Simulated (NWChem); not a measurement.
# Correlation energy of imidazole (C₃H₄N₂)

```xyz
9

C      0.8914     0.7617     0.0000
C      0.9839    -0.6129     0.0000
N     -0.3200    -1.0584     0.0000
C     -1.1249     0.0466     0.0000
N     -0.4237     1.1565     0.0000
H      1.7070     1.4842     0.0000
H      1.8322    -1.2927     0.0000
H     -0.6227    -2.0250     0.0000
H     -2.2130    -0.0265     0.0000
```
Charge 0, spin multiplicity 1.

Program: NWChem. All single points use one geometry, from B3LYP/def2-SVP, a minimum by its harmonic frequencies.

Basis set: def2-SVP. Each correlation energy counts from its own Hartree-Fock reference.

The correlated methods keep 5 core orbitals frozen. Coupled-cluster values serve here as a point of comparison, not as the truth.

Order these methods by the correlation energy they give, lowest first: MP2, CCSD(T), SCS-MP2, CCSD+T(CCSD), CR-CCSD[T], CCSD.

CCSD+T(CCSD) (-775.9 mHa), CCSD(T) (-774.9 mHa), CR-CCSD[T] (-766.7 mHa), CCSD (-744.4 mHa), MP2 (-719.9 mHa), SCS-MP2 (-698.5 mHa)
